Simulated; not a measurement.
# TaBi: one candidate of a structure search

The task: take a trial cell of TaBi to zero force and stress.

Program: an electronic-structure code. Level of theory: DFT PBE, scalar-relativistic, plane waves, PAW. These are calculated values, not measurements.

### 1 The system as given

It takes space group P-6m2 (No. 187, hexagonal). Conventional cell: a = 3.322 Å, b = 3.322 Å, c = 5.425 Å, α = 90.00°, β = 90.00°, γ = 120.00°. Around Ta (site symmetry -6m2) lie 6 Ta at 3.32 Å and 6 Bi at 3.32 Å. Bi (site symmetry -6m2) has 6 Bi at 3.32 Å and 6 Ta at 3.32 Å as nearest neighbours.

Coordinates:

```
CELL_PARAMETERS angstrom
3.32193 0.00000 0.00000
-1.66097 2.87688 0.00000
0.00000 0.00000 5.42472
ATOMIC_POSITIONS crystal
Ta 0.66667 0.33333 0.50000
Bi 0.33333 0.66667 0.00000
```

Recipe of the guess: ordered superstructure of hcp (P-6m2, No. 187). The dimensions are guesses.

### 2 The guess as it stands, on a coarse mesh

Contents of input.yaml:

```yaml
crystal:
  lattice:
    - [3.32193456, 0.0, 0.0]
    - [-1.66096728, 2.87687972, 0.0]
    - [0.0, 0.0, 5.42471914]
  atoms:
    - { symbol: Ta, position: [0.66666667, 0.33333333, 0.5] }
    - { symbol: Bi, position: [0.33333333, 0.66666667, 0.0] }
basis:
  ecutwfc: 420
kpoints:
  mp_grid: { grid: [6, 6, 4] }
hamiltonian:
  xc: pbe
scf:
  occupations: { method: gaussian, width: 0.1 }
  lower_state_search: "off"
output:
  forces: true
  stress: true
  eigenvalues: true
```

Run with:

```bash
$ dft run input.yaml --threads 1 --pin off --max-ram 2560MiB --backend cpu --events-out ev --progress --plain --runs-dir out
```

What it wrote (excerpt; [...] marks lines left out):

```text
Warning: RAYON_NUM_THREADS=1 ignored (pool sized by the plan → 1); use --threads N
[...]
Pseudopotentials: kind: paw
Pseudopotential: Ta, paw, valence charge 13, recommended cutoff 420 eV (normal), Ta.paw
Pseudopotential: Bi, paw, valence charge 15, recommended cutoff 420 eV (normal), Bi.paw
Functional definition: PBE
[...]
Crystal: 2 atoms, lattice volume = 51.843 Å³
Basis set: ecut = 420 eV, 1015 PW (Γ), exchange–correlation on 48×48×80 points (8 copies of the dense FFT grid, shifted against one another)
Bands: 18, of which v1, the nominal top of the filled ones, is band 14 counted from 1 (13 counted from 0)
Symmetry: 12 space group operations
Space group: P-6m2 (ITA 187), of the structure as read, at distance tolerance 3.7e-5 Å
k-points: 21 of 144 (time reversal used)
[...]
SCF iter   1: F=—  HF=-22326.915062 eV  |F-HF|=—  |Δ(HF+E_count)|=         —  Δρ=6.12e-3  dr2=3.02e-2  ethr=1.77e-3  ⟨swp⟩=5.3  Hψ=1634  notcnv=0
[...]
SCF iter   6: F=-22326.909770 eV  HF=-22326.909770 eV  |F-HF|=9.03e-9  |Δ(HF+E_count)|=   1.01e-7  Δρ=9.61e-6  dr2=3.90e-8  ethr=3.57e-10  ⟨swp⟩=4.6  Hψ=1672  notcnv=0
[...]
SCF converged after 6 iterations
Free energy (F): -22326.909770 eV
[...]
E sigma→0 (E₀):  -22326.900834 eV
Entropy (-TS):   -0.017872 eV (-8.936 meV/atom)
Fermi energy:    14.056095 eV
[...]
--- Forces (eV/Å), atoms counted from 1 ---
  atom   1  Ta    -0.00000000     0.00000000     0.00000000
  atom   2  Bi     0.00000000    -0.00000000     0.00000000
[...]
--- Stress (GPa, compression-positive) ---
       -8.284213      -0.000000       0.000000
       -0.000000      -8.284213       0.000000
        0.000000       0.000000     -12.934309
  P = ⅓ Tr σ = -9.8342 GPa (-98.342 kbar)
--- Band table (eV; the first three rows and the last of 21) ---
  k-point 0: bands = ["-54.7660", "-21.3529", "-20.9622", "-20.9622", "-9.2709", "-9.2709", "-9.2060", "-9.0562", "-9.0562", "0.4289", "9.4564", "9.8122", "14.1649", "14.1649", "14.8177", "15.7425", "15.7425", "19.6694"]
[...]
```

Wall time 3.1 s (1 thread of Arm Neoverse N1, shared host); peak memory 0.31 GiB.

The probe gives pressure -9.8 GPa, largest force 0.00 eV/Å, gap on this mesh none (metal). A guess like this is first relaxed loosely on the coarse mesh.

### 3 Coarse relaxation

input.yaml: that of step 2 with these lines changed.

```diff
@@ -21 +21,6 @@
   eigenvalues: true
+relax:
+  adjacent_minimum: "off"
+  f_tol: 0.04
+  max_steps: 70
+  cell: { stress_tol: 0.4 }
```

Run with:

```bash
$ dft run input.yaml --threads 1 --pin off --max-ram 2560MiB --backend cpu --events-out ev --progress --plain --runs-dir out
```

What it wrote:

```text
Warning: RAYON_NUM_THREADS=1 ignored (pool sized by the plan → 1); use --threads N
Engine: dft, aarch64-unknown-linux-gnu
[... 4 set-up lines as earlier in the session ...]
  parameter kappa = 0.804
  parameter beta = 0.06672455060314922
  exchange = pbe_x(kappa = kappa, mu = beta*pi^2/3)
  correlation = pbe_c(beta = beta)
Crystal: 2 atoms, lattice volume = 51.843 Å³
Basis set: ecut = 420 eV, 1015 PW (Γ), exchange–correlation on 48×48×80 points (8 copies of the dense FFT grid, shifted against one another)
Bands: 18, of which v1, the nominal top of the filled ones, is band 14 counted from 1 (13 counted from 0)
[... 2 set-up lines as earlier in the session ...]
k-points: 21 of 144 (time reversal used)
Non-local potential: Ta, projectors of the file, l = 0: 3, l = 1: 2, l = 2: 2, l = 3: 1
Non-local potential: Bi, projectors of the file, l = 0: 2, l = 1: 2, l = 2: 2, l = 3: 2
PAW form: soft (Blöchl's): semilocal exchange-correlation on the pseudo side does not see the compensation charge
PAW one-centre angular grid: Ta, 590 points (default); XC on 64 Gauss nodes
PAW one-centre angular grid: Bi, 590 points (default); XC on 64 Gauss nodes
Initial density: superposition of atomic densities (neutral atoms: chi_scale 0, normalization atom), corrected by the library's trained network
Initial wavefunctions: pseudopotential atomic-orbital guess
Functional: x = pbe(κ = 0.804, μ = 0.2195149727645171), c = pbe(β = 0.06672455060314922)
SCF iter   1: F=—  HF=-22326.915061 eV  |F-HF|=—  |Δ(HF+E_count)|=         —  Δρ=6.12e-3  dr2=3.02e-2  ethr=1.77e-3  ⟨swp⟩=5.3  Hψ=1634  notcnv=0
preconditioner: auto → Kerker (q_TF=auto, 2.462 Å⁻¹)  [metal: Δε(μ)=0.033 eV  Ē_g=5.878 eV  σ=0.100 eV  W_gap=0.19  n_scr=10 (ndim 8)  ℏωp=16.3 eV  f_vac=0.000  D(μ)=3.39/eV (n_scr^D=34)]
SCF iter   2: F=—  HF=-22326.912189 eV  |F-HF|=—  |Δ(HF+E_count)|=   2.87e-3  Δρ=3.72e-3  dr2=1.21e-2  ethr=1.08e-4  ⟨swp⟩=1.1  Hψ=548  notcnv=0
SCF iter   3: F=—  HF=-22326.909776 eV  |F-HF|=—  |Δ(HF+E_count)|=   2.41e-3  Δρ=5.23e-4  dr2=1.68e-4  ethr=4.31e-5  ⟨swp⟩=2.0  Hψ=435  notcnv=0
SCF iter   4: F=—  HF=-22326.909768 eV  |F-HF|=—  |Δ(HF+E_count)|=   7.89e-6  Δρ=1.08e-4  dr2=6.39e-6  ethr=5.98e-7  ⟨swp⟩=2.2  Hψ=506  notcnv=0
SCF iter   5: F=—  HF=-22326.909770 eV  |F-HF|=—  |Δ(HF+E_count)|=   2.59e-6  Δρ=3.28e-5  dr2=9.36e-7  ethr=2.28e-8  ⟨swp⟩=2.0  Hψ=650  notcnv=0
SCF iter   6: F=-22326.909770 eV  HF=-22326.909770 eV  |F-HF|=8.96e-9  |Δ(HF+E_count)|=   1.01e-7  Δρ=9.62e-6  dr2=3.93e-8  ethr=3.57e-10  ⟨swp⟩=4.6  Hψ=1664  notcnv=0
SCF 1 converged in 6 iterations: F = -22326.909770 eV  dr2 = 3.93e-8
relax step   1: F+E_penalty+E_count = -22326.90977017 eV  Δ(F+E_penalty+E_count) = +0.000e0 eV  max|allowed force component| = 1.966e-17 eV/Å  Δτ_max = 0.0000 Å  P = -9.834 GPa  Ω = 51.843 Å³  (6 SCF iters, dr2 threshold 1.00e-7 eV, accepted)
Crystal: 2 atoms, lattice volume = 46.450 Å³
Basis set: ecut = 420 eV, 941 PW (Γ), exchange–correlation on 48×48×80 points (8 copies of the dense FFT grid, shifted against one another)
Initial density: handed on by an earlier stage of this run
Initial wavefunctions: those handed on with the density
iter 1 solved again at ethr=6.75e-4 eV; its pass at ethr=3.10e-3 eV (dr2=1.89e-1 eV) is discarded
SCF iter   1: F=—  HF=-22327.189156 eV  |F-HF|=—  |Δ(HF+E_count)|=         —  Δρ=9.41e-3  dr2=1.87e-1  ethr=6.75e-4  ⟨swp⟩=1.0  Hψ=2158  notcnv=0
preconditioner: auto → Kerker (q_TF=auto, 2.508 Å⁻¹)  [metal: Δε(μ)=0.045 eV  Ē_g=15.611 eV  σ=0.100 eV  W_gap=0.25  n_scr=10 (ndim 8)  ℏωp=24.4 eV  f_vac=0.000  D(μ)=2.69/eV (n_scr^D=22)]
SCF iter   2: F=—  HF=-22327.162665 eV  |F-HF|=—  |Δ(HF+E_count)|=   2.65e-2  Δρ=4.18e-3  dr2=4.00e-2  ethr=6.68e-4  ⟨swp⟩=1.3  Hψ=390  notcnv=0
SCF iter   3: F=—  HF=-22327.155172 eV  |F-HF|=—  |Δ(HF+E_count)|=   7.49e-3  Δρ=9.87e-4  dr2=1.05e-3  ethr=1.43e-4  ⟨swp⟩=1.8  Hψ=417  notcnv=0
SCF iter   4: F=—  HF=-22327.154850 eV  |F-HF|=—  |Δ(HF+E_count)|=   3.22e-4  Δρ=1.99e-4  dr2=2.58e-5  ethr=3.74e-6  ⟨swp⟩=2.3  Hψ=565  notcnv=0
SCF iter   5: F=—  HF=-22327.154854 eV  |F-HF|=—  |Δ(HF+E_count)|=   3.88e-6  Δρ=3.51e-5  dr2=5.96e-7  ethr=9.21e-8  ⟨swp⟩=2.1  Hψ=498  notcnv=0
SCF iter   6: F=-22327.154854 eV  HF=-22327.154854 eV  |F-HF|=1.43e-9  |Δ(HF+E_count)|=   8.20e-8  Δρ=9.33e-6  dr2=3.35e-8  ethr=7.14e-10  ⟨swp⟩=6.4  Hψ=1881  notcnv=0
SCF 2 converged in 6 iterations: F = -22327.154854 eV  dr2 = 3.35e-8
relax step   2: F+E_penalty+E_count = -22327.15485403 eV  Δ(F+E_penalty+E_count) = -2.451e-1 eV  max|allowed force component| = 5.089e-17 eV/Å  Δτ_max = 0.0000 Å  P = -2.002 GPa  Ω = 46.450 Å³  energy of the carried Pulay correction = +1.349e-3 eV  (6 SCF iters, dr2 threshold 2.00e-7 eV, accepted)
Crystal: 2 atoms, lattice volume = 44.451 Å³
Basis set: ecut = 420 eV, 869 PW (Γ), exchange–correlation on 48×48×80 points (8 copies of the dense FFT grid, shifted against one another)
iter 1 solved again at ethr=7.30e-5 eV; its pass at ethr=3.10e-3 eV (dr2=2.05e-2 eV) is discarded
SCF iter   1: F=—  HF=-22327.315659 eV  |F-HF|=—  |Δ(HF+E_count)|=         —  Δρ=6.02e-3  dr2=2.08e-2  ethr=7.30e-5  ⟨swp⟩=1.9  Hψ=2293  notcnv=0
preconditioner: auto → none  [metal: Δε(μ)=0.109 eV  Ē_g=15.943 eV  σ=0.100 eV  W_gap=0.46  n_scr=8 (ndim 8)  ℏωp=24.9 eV  f_vac=0.000  D(μ)=0.77/eV (n_scr^D=2)]
SCF iter   2: F=—  HF=-22327.310220 eV  |F-HF|=—  |Δ(HF+E_count)|=   5.44e-3  Δρ=2.19e-3  dr2=1.56e-3  ethr=7.30e-5  ⟨swp⟩=2.2  Hψ=484  notcnv=0
SCF iter   3: F=—  HF=-22327.309987 eV  |F-HF|=—  |Δ(HF+E_count)|=   2.33e-4  Δρ=5.05e-4  dr2=5.50e-5  ethr=5.58e-6  ⟨swp⟩=2.0  Hψ=444  notcnv=0
SCF iter   4: F=—  HF=-22327.309998 eV  |F-HF|=—  |Δ(HF+E_count)|=   1.09e-5  Δρ=8.55e-5  dr2=6.28e-6  ethr=1.96e-7  ⟨swp⟩=2.5  Hψ=580  notcnv=0
iter 5 did not close the SCF: its close was put off for the readings that it lacked (scf_convergence_deferred on its scf_iter line)
SCF iter   5: F=-22327.309997 eV  HF=-22327.309997 eV  |F-HF|=1.68e-8  |Δ(HF+E_count)|=   8.79e-7  Δρ=1.45e-5  dr2=8.16e-8  ethr=2.24e-8  ⟨swp⟩=2.0  Hψ=474  notcnv=0
SCF iter   6: F=-22327.309997 eV  HF=-22327.309997 eV  |F-HF|=1.35e-9  |Δ(HF+E_count)|=   7.15e-9  Δρ=4.41e-6  dr2=2.47e-9  ethr=2.91e-10  ⟨swp⟩=3.2  Hψ=1524  notcnv=0
SCF 3 converged in 6 iterations: F = -22327.309997 eV  dr2 = 2.47e-9
relax step   3: F+E_penalty+E_count = -22327.30999683 eV  Δ(F+E_penalty+E_count) = -1.551e-1 eV  max|allowed force component| = 5.551e-17 eV/Å  Δτ_max = 0.0000 Å  P = +0.937 GPa  Ω = 44.451 Å³  energy of the carried Pulay correction = +1.886e-3 eV  (6 SCF iters, dr2 threshold 2.00e-7 eV, accepted)
[... from here on, the SCF cycles and remarks between the steps are left out ...]
relax step   4: F+E_penalty+E_count = -22327.41667888 eV  Δ(F+E_penalty+E_count) = -1.067e-1 eV  max|allowed force component| = 6.476e-17 eV/Å  Δτ_max = 0.0000 Å  P = +2.937 GPa  Ω = 43.594 Å³  energy of the carried Pulay correction = +2.123e-3 eV  (6 SCF iters, dr2 threshold 2.00e-7 eV, accepted)
relax step   5: F+E_penalty+E_count = -22327.46422516 eV  Δ(F+E_penalty+E_count) = -4.755e-2 eV  max|allowed force component| = 3.701e-17 eV/Å  Δτ_max = 0.0000 Å  P = -4.092 GPa  Ω = 46.546 Å³  energy of the carried Pulay correction = +1.318e-3 eV  (6 SCF iters, dr2 threshold 2.00e-7 eV, accepted)
relax step   6: F+E_penalty+E_count = -22327.55978292 eV  Δ(F+E_penalty+E_count) = -9.556e-2 eV  max|allowed force component| = 2.313e-17 eV/Å  Δτ_max = 0.0000 Å  P = -0.863 GPa  Ω = 45.562 Å³  energy of the carried Pulay correction = +1.579e-3 eV  (6 SCF iters, dr2 threshold 2.00e-7 eV, accepted)
relax step   7: F+E_penalty+E_count = -22327.59326056 eV  Δ(F+E_penalty+E_count) = -3.348e-2 eV  max|allowed force component| = 1.388e-17 eV/Å  Δτ_max = 0.0000 Å  P = +0.593 GPa  Ω = 45.465 Å³  energy of the carried Pulay correction = +1.603e-3 eV  (6 SCF iters, dr2 threshold 2.00e-7 eV, accepted)
relax step   8: F+E_penalty+E_count = -22327.60485589 eV  Δ(F+E_penalty+E_count) = -1.160e-2 eV  max|allowed force component| = 4.626e-18 eV/Å  Δτ_max = 0.0000 Å  P = +0.831 GPa  Ω = 46.077 Å³  energy of the carried Pulay correction = +1.438e-3 eV  (6 SCF iters, dr2 threshold 2.00e-7 eV, accepted)
relax step   9: F+E_penalty+E_count = -22327.61142468 eV  Δ(F+E_penalty+E_count) = -6.569e-3 eV  max|allowed force component| = 1.850e-17 eV/Å  Δτ_max = 0.0000 Å  P = -0.460 GPa  Ω = 46.275 Å³  energy of the carried Pulay correction = +1.386e-3 eV  (6 SCF iters, dr2 threshold 2.00e-7 eV, accepted)
relax step  10: F+E_penalty+E_count = -22327.61179287 eV  Δ(F+E_penalty+E_count) = -3.682e-4 eV  max|allowed force component| = 1.388e-17 eV/Å  Δτ_max = 0.0000 Å  P = +0.041 GPa  Ω = 46.109 Å³  energy of the carried Pulay correction = +1.430e-3 eV  (6 SCF iters, dr2 threshold 2.00e-7 eV, accepted)
Basis set: ecut = 420 eV, 889 PW (Γ), exchange–correlation on 50×50×54 points (8 copies of the dense FFT grid, shifted against one another)
Initial wavefunctions: pseudopotential atomic-orbital guess (no wavefunctions were taken with the density)
iter 1 solved again at ethr=1.04e-7 eV; its pass at ethr=3.10e-3 eV (dr2=2.91e-5 eV) is discarded
SCF iter   1: F=—  HF=-22327.612301 eV  |F-HF|=—  |Δ(HF+E_count)|=         —  Δρ=1.17e-3  dr2=1.92e-5  ethr=1.04e-7  ⟨swp⟩=3.6  Hψ=2830  notcnv=0
preconditioner: auto → none  [insulator: Δε(μ)=0.338 eV  Ē_g=15.868 eV  σ=0.100 eV  W_gap=0.83  n_scr=8 (ndim 8)  ℏωp=24.5 eV  f_vac=0.000  D(μ)=0.37/eV (n_scr^D=0)  ε∞_Penn≈3.4]
SCF iter   2: F=—  HF=-22327.614013 eV  |F-HF|=—  |Δ(HF+E_count)|=   1.71e-3  Δρ=5.85e-4  dr2=4.52e-6  ethr=6.85e-8  ⟨swp⟩=2.1  Hψ=459  notcnv=0
SCF iter   3: F=—  HF=-22327.614592 eV  |F-HF|=—  |Δ(HF+E_count)|=   5.79e-4  Δρ=4.44e-5  dr2=1.77e-7  ethr=1.61e-8  ⟨swp⟩=2.1  Hψ=493  notcnv=0
SCF iter   4: F=—  HF=-22327.614597 eV  |F-HF|=—  |Δ(HF+E_count)|=   5.18e-6  Δρ=3.00e-6  dr2=2.26e-9  ethr=6.34e-10  ⟨swp⟩=2.0  Hψ=587  notcnv=0
iter 5 did not close the SCF: its close was put off for the readings that it lacked (scf_convergence_deferred on its scf_iter line)
SCF iter   5: F=-22327.614597 eV  HF=-22327.614597 eV  |F-HF|=3.64e-10  |Δ(HF+E_count)|=   3.51e-9  Δρ=8.77e-7  dr2=1.53e-10  ethr=8.08e-12  ⟨swp⟩=2.0  Hψ=493  notcnv=0
SCF iter   6: F=-22327.614597 eV  HF=-22327.614597 eV  |F-HF|=3.64e-12  |Δ(HF+E_count)|=  4.40e-10  Δρ=1.90e-7  dr2=8.50e-12  ethr=1.00e-12  ⟨swp⟩=2.5  Hψ=1374  notcnv=0
SCF 11 converged in 6 iterations: F = -22327.614597 eV  dr2 = 8.50e-12
relax step  11: F+E_penalty+E_count = -22327.61459713 eV  Δ(F+E_penalty+E_count) = -2.804e-3 eV  max|allowed force component| = 1.388e-17 eV/Å  Δτ_max = 0.0000 Å  P = +0.135 GPa  Ω = 46.109 Å³  stress off target by 1.89e-1 GPa  SCF on the basis re-selected at this cell (its energy is not comparable with the rows above)  (6 SCF iters)
basis re-selected at this cell: Δ(F+E_penalty+E_count) = -2.804e-3 eV, ΔP = +0.093 GPa vs the last step (what re-selecting the basis moved, of the pressure what is left beyond the Pulay correction that the steps carried, after the strain that the cell walked since its last selection, with what the two solves' SCF thresholds leave and, on support functions, any second-order correction that the steps lacked; it is no measure of the basis error at this ecutwfc). The dense FFT grid was sized anew with the basis: this SCF ran on 25×25×27 points, the steps before it on 24×24×40, so part of this shift can come from that change (see relax.cell in the input reference). This SCF's stress stands 1.89e-1 GPa from its target on what of the cell is left free (relax.cell.stress_tol is 4.00e-1 GPa) and its largest allowed force component is 1.39e-17 eV/Å (relax.f_tol is 4.00e-2 eV/Å): within both
SCF converged after 6 iterations
Free energy (F): -22327.614597 eV
Harris-Foulkes:  -22327.614597 eV  (|F-HF|=3.64e-12)
Internal energy: -22327.612766 eV  (E = F + TS)
E sigma→0 (E₀):  -22327.613681 eV
Entropy (-TS):   -0.001831 eV (-0.916 meV/atom)
Fermi energy:    15.722092 eV
--- Per-component energies (eV) ---
  E_band       = -178.916409
  E_kinetic    = 670.131193
  E_local      = -1946.472710  (includes V_loc(G=0)·N_el)
  E_nonlocal   = 573.358828
  E_hartree    = 635.912937
  E_xc         = -368.413905
  E_vxc        = -347.047074  (∫ρ·V_xc dr)
  E_paw        = -19061.429694  (= ΣΔE_a)
  E_vpaw       = -400.712328  (= ΣTr[D̂ρ^β])
  E_aug_tail   = -0.000282  (compensation charges beyond the density's cutoff)
  E_ewald      = -2830.699134
  E_smearing   = -0.001831  (= −TS)
  E_closure    = 0.000000  (closes the sum)
  Σ components = -22327.614597   (vs F -22327.614597, Δ=0.00e0)
--- Forces (eV/Å), atoms counted from 1 ---
  atom   1  Ta     0.00000000    -0.00000000     0.00000000
  atom   2  Bi     0.00000000    -0.00000000     0.00000000
  max |Σ_I F_I| component: 1.57e-16 eV/Å
--- Stress (GPa, compression-positive) ---
        0.188917       0.000000       0.000000
        0.000000       0.188917       0.000000
        0.000000       0.000000       0.025999
  P = ⅓ Tr σ = 0.1346 GPa (1.346 kbar)
--- Band table (eV; the first three rows and the last of 21) ---
  k-point 0: bands = ["-52.8566", "-19.4363", "-19.2641", "-19.2641", "-7.0169", "-6.9764", "-6.9764", "-6.9732", "-6.9732", "2.4155", "13.3165", "14.2931", "14.2931", "14.7421", "16.5747", "16.5747", "18.6827", "20.5117"]
  k-point 1: bands = ["-52.8563", "-19.4573", "-19.2634", "-19.2634", "-6.9890", "-6.9890", "-6.9867", "-6.9688", "-6.9688", "2.9911", "10.6861", "14.6331", "14.6331", "15.5162", "16.0724", "16.0724", "20.5775", "20.5775"]
  k-point 2: bands = ["-52.8560", "-19.4782", "-19.2627", "-19.2627", "-6.9907", "-6.9907", "-6.9752", "-6.9752", "-6.9564", "3.8043", "8.7207", "15.1094", "15.1094", "15.6116", "15.6116", "16.3390", "20.0926", "20.0926"]
  k-point 20: bands = ["-52.8529", "-19.4584", "-19.3263", "-19.3256", "-7.0189", "-6.9853", "-6.9292", "-6.9245", "-6.8964", "5.1100", "11.0408", "11.6186", "12.8059", "14.9222", "16.7968", "17.4902", "18.2866", "19.5524"]
--- Relaxed structure (10 steps of the walk, 10 accepted, 1 SCFs on fresh bases) ---
  F+E_penalty+E_count = -22327.61459713 eV   max|allowed force component| = 1.388e-17 eV/Å   (the final SCF, on the basis selected at the relaxed cell)
  cell:  # Å, volume = 46.1093 Å³
    - [3.679296438781356, -9.150965991854921e-34, 0.0]
    - [-1.839648219390678, 3.1863641840382706, 0.0]
    - [0.0, 0.0, 3.9330358155106673]
  atoms:
    - { symbol: Ta, position: [0.6666666666666665, 0.33333333333333337, 0.49999999999999994] }
    - { symbol: Bi, position: [0.33333333333333326, 0.6666666666666665, 0.0] }
```

Wall time 42 s (1 thread of Arm Neoverse N1, shared host); peak memory 0.33 GiB.

Relaxation path:

```csv
step,energy from step 1 (eV/cell),largest force component (eV/Å),pressure (GPa),volume (Å³)
1,0.0000,0.0000,-9.83,51.84
2,-0.2451,0.0000,-2.00,46.45
3,-0.4002,0.0000,0.94,44.45
4,-0.5069,0.0000,2.94,43.59
5,-0.5545,0.0000,-4.09,46.55
6,-0.6500,0.0000,-0.86,45.56
7,-0.6835,0.0000,0.59,45.47
8,-0.6951,0.0000,0.83,46.08
9,-0.7017,0.0000,-0.46,46.27
10,-0.7020,0.0000,0.04,46.11
11,-0.7048,0.0000,0.13,46.11
```

Step 1 is the start. Step 11 repeats the geometry before it on a plane-wave basis chosen anew for that cell, so its energy need not be comparable with the rows above.

|  | before | after | change |
| --- | --- | --- | --- |
| a (Å) | 3.322 | 3.679 | +10.8 % |
| b (Å) | 3.322 | 3.679 | +10.8 % |
| c (Å) | 5.425 | 3.933 | -27.5 % |
| volume (Å³/atom) | 25.92 | 23.05 | -11.1 % |
| shortest distance (Å) | 3.322 | 2.895 | -12.9 % |
| space group (0.01 Å) | P-6m2 | P-6m2 | same |

The run keeps the 12 symmetry operations of the start, so it could not have lowered the symmetry.

[end of part 1 of 2]
